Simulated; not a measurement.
# ThSeO (PbFCl type): the equilibrium volume

Aim: the volume at which the pressure of ThSeO (PbFCl type) vanishes.

Computed with an electronic-structure code (DFT PBE, scalar-relativistic, plane waves, PAW, unless a step's input says otherwise).

**1. The system as given**

Symmetry: P4/nmm, No. 129, tetragonal system. The conventional cell has a = 4.144 Å, b = 4.144 Å, c = 7.306 Å, α = 90.00°, β = 90.00°, γ = 90.00°. Around Th (site symmetry 4mm) lie 4 O at 2.56 Å and 5 Se at 3.11 to 3.24 Å. O (site symmetry -4m2) is surrounded by 4 Th at 2.56 Å. Se (site symmetry 4mm) has 5 Th at 3.11 to 3.24 Å as nearest neighbours.

Structure file:

```xyz
6
Lattice="4.1438 0.0000 0.0000 0.0000 4.1438 0.0000 0.0000 0.0000 7.3056" Properties=species:S:1:pos:R:3 pbc="T T T"
Th    2.0719    0.0000    1.5035
Th    0.0000    2.0719    5.8021
O     0.0000    0.0000    0.0000
O     2.0719    2.0719    0.0000
Se    2.0719    0.0000    4.7464
Se    0.0000    2.0719    2.5592
```

**2. The first run (PBE, 4×4×4 mesh)**

input.yaml

```yaml
crystal:
  lattice:
    - [4.143804201, 0.0, 0.0]
    - [0.0, 4.143804201, 0.0]
    - [0.0, 0.0, 7.3055973821]
  atoms:
    - { symbol: Th, position: [0.5, 0.0, 0.2058] }
    - { symbol: Th, position: [0.0, 0.5, 0.7942] }
    - { symbol: O, position: [0.0, 0.0, 0.0] }
    - { symbol: O, position: [0.5, 0.5, 0.0] }
    - { symbol: Se, position: [0.5, 0.0, 0.6497] }
    - { symbol: Se, position: [0.0, 0.5, 0.3503] }
basis:
  ecutwfc: 420
  ecutrho_ratio: 4
kpoints:
  mp_grid: { grid: [4, 4, 4] }
hamiltonian:
  xc: pbe
scf:
  occupations: { method: gaussian, width: 0.05 }
output:
  forces: true
  stress: true
  eigenvalues: true
```

On the command line:

```bash
$ dft run input.yaml --threads 8 --pin off --max-ram 12288MiB --backend cpu --events-out ev --progress --plain --runs-dir out
```

What it wrote, cut to the lines that bear on the results:

```text
Warning: RAYON_NUM_THREADS=8 ignored (pool sized by the plan → 8); use --threads N
[...]
Pseudopotentials: kind: paw
Pseudopotential: Th, paw, valence charge 12, recommended cutoff 420 eV (normal), Th.paw
Pseudopotential: O, paw, valence charge 6, recommended cutoff 420 eV (normal), O.paw
Pseudopotential: Se, paw, valence charge 16, recommended cutoff 420 eV (normal), Se.paw
Functional definition: PBE
[...]
Crystal: 6 atoms, lattice volume = 125.445 Å³
Basis set: ecut = 420 eV, 2433 PW (Γ), exchange–correlation on 60×60×100 points (8 copies of the dense FFT grid, shifted against one another)
Bands: 41, of which v1, the nominal top of the filled ones, is band 34 counted from 1 (33 counted from 0)
Symmetry: 16 space group operations
[...]
SCF converged after 7 iterations
Free energy (F): -38552.018886 eV
[...]
E sigma→0 (E₀):  -38552.018886 eV
Fermi energy:    11.975655 eV
[...]
--- Forces (eV/Å), atoms counted from 1 ---
  atom   1  Th     0.00000000     0.00000000    -2.98878599
  atom   2  Th     0.00000000     0.00000000     2.98878599
  atom   3  O      0.00000000     0.00000000    -0.00000000
  atom   4  O      0.00000000     0.00000000    -0.00000000
  atom   5  Se     0.00000000     0.00000000    -0.71518810
  atom   6  Se     0.00000000     0.00000000     0.71518810
[...]
--- Stress (GPa, compression-positive) ---
       -9.291606       0.000000       0.000000
        0.000000      -9.291606       0.000000
        0.000000       0.000000     -12.078121
  P = ⅓ Tr σ = -10.2204 GPa (-102.204 kbar)
--- Band table (eV; the first three rows and the last of 18) ---
[...]
```

Run time: 1.9 s. Hardware: 8 threads of Arm Neoverse V1, shared host; peak memory 0.62 GiB.

In short: volume 20.908 Å³/atom, pressure -10.22 GPa, mesh gap 0.61 eV.

**3. Shape and atoms relaxed at this volume (PBE, 4×4×4 mesh)**

Changes to input.yaml since step 2:

```diff
@@ -25 +25,5 @@
   eigenvalues: true
+relax:
+  f_tol: 0.04
+  max_steps: 40
+  cell: { stress_tol: 0.4, fix: [volume] }
```

On the command line:

```bash
$ dft run input.yaml --threads 8 --pin off --max-ram 12288MiB --backend cpu --events-out ev --progress --plain --runs-dir out
```

What it wrote:

```text
Warning: RAYON_NUM_THREADS=8 ignored (pool sized by the plan → 8); use --threads N
Engine: dft, aarch64-unknown-linux-gnu
[... 5 set-up lines as earlier in the session ...]
  parameter kappa = 0.804
  parameter beta = 0.06672455060314922
  exchange = pbe_x(kappa = kappa, mu = beta*pi^2/3)
  correlation = pbe_c(beta = beta)
Crystal: 6 atoms, lattice volume = 125.445 Å³
Basis set: ecut = 420 eV, 2433 PW (Γ), exchange–correlation on 60×60×100 points (8 copies of the dense FFT grid, shifted against one another)
Bands: 41, of which v1, the nominal top of the filled ones, is band 34 counted from 1 (33 counted from 0)
[... 1 set-up line as earlier in the session ...]
Space group: P4/nmm (ITA 129), of the structure as read, at distance tolerance 5.0e-5 Å
k-points: 18 of 64
Non-local potential: Th, projectors of the file, l = 0: 3, l = 1: 2, l = 2: 2, l = 3: 3
Non-local potential: O, projectors of the file, l = 0: 2, l = 1: 2, l = 2: 1
Non-local potential: Se, projectors of the file, l = 0: 2, l = 1: 2, l = 2: 3, l = 3: 1
PAW form: soft (Blöchl's): semilocal exchange-correlation on the pseudo side does not see the compensation charge
PAW one-centre angular grid: Th, 590 points (default); XC on 64 Gauss nodes
PAW one-centre angular grid: O, 110 points (default); XC on 64 Gauss nodes
PAW one-centre angular grid: Se, 590 points (default); XC on 64 Gauss nodes
Initial density: superposition of atomic densities (neutral atoms: chi_scale 0, normalization atom), corrected by the library's trained network
Initial wavefunctions: pseudopotential atomic-orbital guess
Functional: x = pbe(κ = 0.804, μ = 0.2195149727645171), c = pbe(β = 0.06672455060314922)
SCF iter   1: F=—  HF=-38552.001585 eV  |F-HF|=—  |Δ(HF+E_count)|=         —  Δρ=4.91e-3  dr2=9.07e-3  ethr=1.77e-3  ⟨swp⟩=5.1  Hψ=2787  notcnv=0
preconditioner: auto → Resta (q_TF=auto, 2.464 Å⁻¹)  ε∞=4.9  [insulator: Δε(μ)=0.615 eV  Ē_g=11.201 eV  σ=0.050 eV  W_gap=1.00  n_scr=36 (ndim 8)  ℏωp=22.0 eV  f_vac=0.000  D(μ)=0.00/eV (n_scr^D=0)  ε∞_Penn≈4.9]
SCF iter   2: F=—  HF=-38552.013018 eV  |F-HF|=—  |Δ(HF+E_count)|=   1.14e-2  Δρ=2.80e-3  dr2=2.65e-3  ethr=1.33e-5  ⟨swp⟩=2.2  Hψ=1302  notcnv=0  defer=5
SCF iter   3: F=—  HF=-38552.019011 eV  |F-HF|=—  |Δ(HF+E_count)|=   5.99e-3  Δρ=7.73e-4  dr2=6.87e-4  ethr=3.90e-6  ⟨swp⟩=2.0  Hψ=1102  notcnv=0  defer=5
SCF iter   4: F=—  HF=-38552.018928 eV  |F-HF|=—  |Δ(HF+E_count)|=   8.34e-5  Δρ=1.70e-4  dr2=2.37e-5  ethr=1.01e-6  ⟨swp⟩=2.0  Hψ=989  notcnv=0  defer=5
SCF iter   5: F=—  HF=-38552.018884 eV  |F-HF|=—  |Δ(HF+E_count)|=   4.41e-5  Δρ=4.69e-5  dr2=1.83e-6  ethr=3.48e-8  ⟨swp⟩=2.3  Hψ=1234  notcnv=0  defer=7
SCF iter   6: F=—  HF=-38552.018886 eV  |F-HF|=—  |Δ(HF+E_count)|=   1.78e-6  Δρ=1.57e-5  dr2=1.92e-7  ethr=2.70e-9  ⟨swp⟩=2.0  Hψ=1312  notcnv=0  defer=8
SCF iter   7: F=-38552.018886 eV  HF=-38552.018886 eV  |F-HF|=4.74e-9  |Δ(HF+E_count)|=   3.17e-7  Δρ=3.25e-6  dr2=1.26e-8  ethr=1.47e-10  ⟨swp⟩=10.5  Hψ=3168  notcnv=0
SCF 1 converged in 7 iterations: F = -38552.018886 eV  dr2 = 1.26e-8
relax step   1: F+E_penalty+E_count = -38552.01888598 eV  Δ(F+E_penalty+E_count) = +0.000e0 eV  max|allowed force component| = 2.989e0 eV/Å  Δτ_max = 0.0000 Å  P = -10.220 GPa  Ω = 125.445 Å³  fix = [volume]  reactions: volume -10.220 GPa  (7 SCF iters, dr2 threshold 1.00e-7 eV, accepted)
[... from here on, the SCF cycles and remarks between the steps are left out ...]
relax step   2: F+E_penalty+E_count = -38552.60040997 eV  Δ(F+E_penalty+E_count) = -5.815e-1 eV  max|allowed force component| = 2.497e-1 eV/Å  Δτ_max = 0.1950 Å  P = -7.383 GPa  Ω = 125.445 Å³  energy of the carried Pulay correction = +5.046e-17 eV  fix = [volume]  reactions: volume -7.383 GPa  (8 SCF iters, dr2 threshold 6.00e-7 eV, accepted)
relax step   3: F+E_penalty+E_count = -38552.61903579 eV  Δ(F+E_penalty+E_count) = -1.863e-2 eV  max|allowed force component| = 7.356e-2 eV/Å  Δτ_max = 0.0115 Å  P = -7.473 GPa  Ω = 125.445 Å³  fix = [volume]  reactions: volume -7.473 GPa  (6 SCF iters, dr2 threshold 6.00e-7 eV, accepted)
relax step   4: F+E_penalty+E_count = -38552.63045125 eV  Δ(F+E_penalty+E_count) = -1.142e-2 eV  max|allowed force component| = 8.533e-2 eV/Å  Δτ_max = 0.0109 Å  P = -7.010 GPa  Ω = 125.445 Å³  fix = [volume]  reactions: volume -7.010 GPa  (6 SCF iters, dr2 threshold 6.00e-7 eV, accepted)
relax step   5: F+E_penalty+E_count = -38552.63516117 eV  Δ(F+E_penalty+E_count) = -4.710e-3 eV  max|allowed force component| = 5.328e-2 eV/Å  Δτ_max = 0.0259 Å  P = -6.281 GPa  Ω = 125.445 Å³  energy of the carried Pulay correction = +2.523e-16 eV  fix = [volume]  reactions: volume -6.281 GPa  (6 SCF iters, dr2 threshold 4.55e-7 eV, accepted)
relax step   6: F+E_penalty+E_count = -38552.63581836 eV  Δ(F+E_penalty+E_count) = -6.572e-4 eV  max|allowed force component| = 1.268e-2 eV/Å  Δτ_max = 0.0074 Å  P = -5.904 GPa  Ω = 125.445 Å³  energy of the carried Pulay correction = +7.065e-16 eV  fix = [volume]  reactions: volume -5.904 GPa  (7 SCF iters, dr2 threshold 1.77e-7 eV, accepted)
relax step   7: F+E_penalty+E_count = -38552.63800510 eV  Δ(F+E_penalty+E_count) = -2.187e-3 eV  max|allowed force component| = 1.282e-2 eV/Å  Δτ_max = 0.0000 Å  P = -5.883 GPa  Ω = 125.445 Å³  fix = [volume]  reactions: volume -5.883 GPa  stress off target by 1.12e-1 GPa on what of the cell is left free  SCF on the basis re-selected at this cell (its energy is not comparable with the rows above)  (5 SCF iters)
basis re-selected at this cell: Δ(F+E_penalty+E_count) = -2.187e-3 eV, ΔP = +0.021 GPa vs the last step (what re-selecting the basis moved, of the pressure what is left beyond the Pulay correction that the steps carried, after the strain that the cell walked since its last selection, with what the two solves' SCF thresholds leave and, on support functions, any second-order correction that the steps lacked; it is no measure of the basis error at this ecutwfc). The dense FFT grid was sized anew with the basis: this SCF ran on 30×30×54 points, the steps before it on 30×30×50, so part of this shift can come from that change (see relax.cell in the input reference). This SCF's stress stands 1.12e-1 GPa from its target on what of the cell is left free (relax.cell.stress_tol is 4.00e-1 GPa) and its largest allowed force component is 1.28e-2 eV/Å (relax.f_tol is 4.00e-2 eV/Å): within both
SCF converged after 5 iterations
Free energy (F): -38552.638005 eV
Harris-Foulkes:  -38552.638005 eV  (|F-HF|=7.49e-10)
Internal energy: -38552.638005 eV  (E = F + TS)
E sigma→0 (E₀):  -38552.638005 eV
Fermi energy:    12.177905 eV
--- Per-component energies (eV) ---
  E_band       = -683.280405
  E_kinetic    = 1036.974650
  E_local      = -6059.156867  (includes V_loc(G=0)·N_el)
  E_nonlocal   = -780.426165
  E_hartree    = 2792.992362
  E_xc         = -1135.113508
  E_vxc        = -741.285316  (∫ρ·V_xc dr)
  E_paw        = -28234.948912  (= ΣΔE_a)
  E_vpaw       = 274.623807  (= ΣTr[D̂ρ^β])
  E_aug_tail   = 0.003769  (compensation charges beyond the density's cutoff)
  E_ewald      = -6172.963333
  E_smearing   = -0.000000  (= −TS)
  E_closure    = 0.000000  (closes the sum)
  Σ components = -38552.638005   (vs F -38552.638005, Δ=0.00e0)
--- Forces (eV/Å), atoms counted from 1 ---
  atom   1  Th     0.00000000     0.00000000     0.00383957
  atom   2  Th     0.00000000     0.00000000    -0.00383957
  atom   3  O      0.00000000     0.00000000     0.00000000
  atom   4  O      0.00000000     0.00000000     0.00000000
  atom   5  Se     0.00000000     0.00000000     0.01282094
  atom   6  Se     0.00000000     0.00000000    -0.01282094
  max |Σ_I F_I| component: 0.00e0 eV/Å
--- Stress (GPa, compression-positive) ---
       -5.939211       0.000000       0.000000
        0.000000      -5.939211       0.000000
        0.000000       0.000000      -5.770472
  P = ⅓ Tr σ = -5.8830 GPa (-58.830 kbar)
--- Band table (eV; the first three rows and the last of 18) ---
  k-point 0: bands = ["-34.5893", "-34.5888", "-34.5854", "-34.5852", "-34.5750", "-34.5750", "-34.5744", "-34.5744", "-34.5713", "-34.5710", "-27.5496", "-27.4823", "-8.3944", "-6.5726", "-5.5258", "-5.5258", "-5.3034", "-5.1802", "-5.1802", "-3.8682", "-0.1492", "0.2991", "6.5620", "6.7126", "6.7870", "6.7870", "8.1388", "8.1388", "8.8775", "10.2554", "10.2554", "11.6230", "11.6230", "11.6447", "12.7111", "13.4830", "13.9998", "14.2304", "14.3276", "14.3276", "14.4683"]
[... 3 lines left out ...]
--- Relaxed structure (6 steps of the walk, 6 accepted, 1 SCFs on fresh bases) ---
  F+E_penalty+E_count = -38552.63800510 eV   max|allowed force component| = 1.282e-2 eV/Å   (the final SCF, on the basis selected at the relaxed cell)
  cell:  # Å, volume = 125.4452 Å³
    - [4.071782444825857, 1.3551079986160315e-33, 0.0]
    - [1.3551079986160315e-33, 4.071782444825857, 0.0]
    - [0.0, 0.0, 7.5663261127139405]
  atoms:
    - { symbol: Th, position: [0.5, -3.0258684533755846e-36, 0.1779856365332944] }
    - { symbol: Th, position: [5.83992611501484e-36, 0.5, 0.8220143634667055] }
    - { symbol: O, position: [-4.145439781124533e-36, 2.057590548295389e-36, 2.3726149406966947e-34] }
    - { symbol: O, position: [0.5, 0.5, 2.3726149406966947e-34] }
    - { symbol: Se, position: [0.5, -1.936555810160376e-36, 0.6481493236870014] }
    - { symbol: Se, position: [-3.4192313523144236e-36, 0.5, 0.35185067631299843] }
```

It took 10 s on 8 threads of Arm Neoverse V1, shared host; peak memory 0.66 GiB.

The steps of the relaxation:

```tsv
step	energy from step 1 (meV/atom)	largest force component (eV/Å)	pressure (GPa)	volume (Å³/atom)
1	0.0	2.989	-10.22	20.908
2	-96.9	0.250	-7.38	20.908
3	-100.0	0.074	-7.47	20.908
4	-101.9	0.085	-7.01	20.908
5	-102.7	0.053	-6.28	20.908
6	-102.8	0.013	-5.90	20.908
7	-103.2	0.013	-5.88	20.908
```

Step 1 is the start. Step 7 repeats the geometry before it on a plane-wave basis chosen anew for the final cell, which shifts the energy by -0.4 meV/atom.

Result: volume 20.908 Å³/atom, pressure -5.88 GPa, gap on the mesh 1.07 eV.

(Continued in part 2 of 3.)
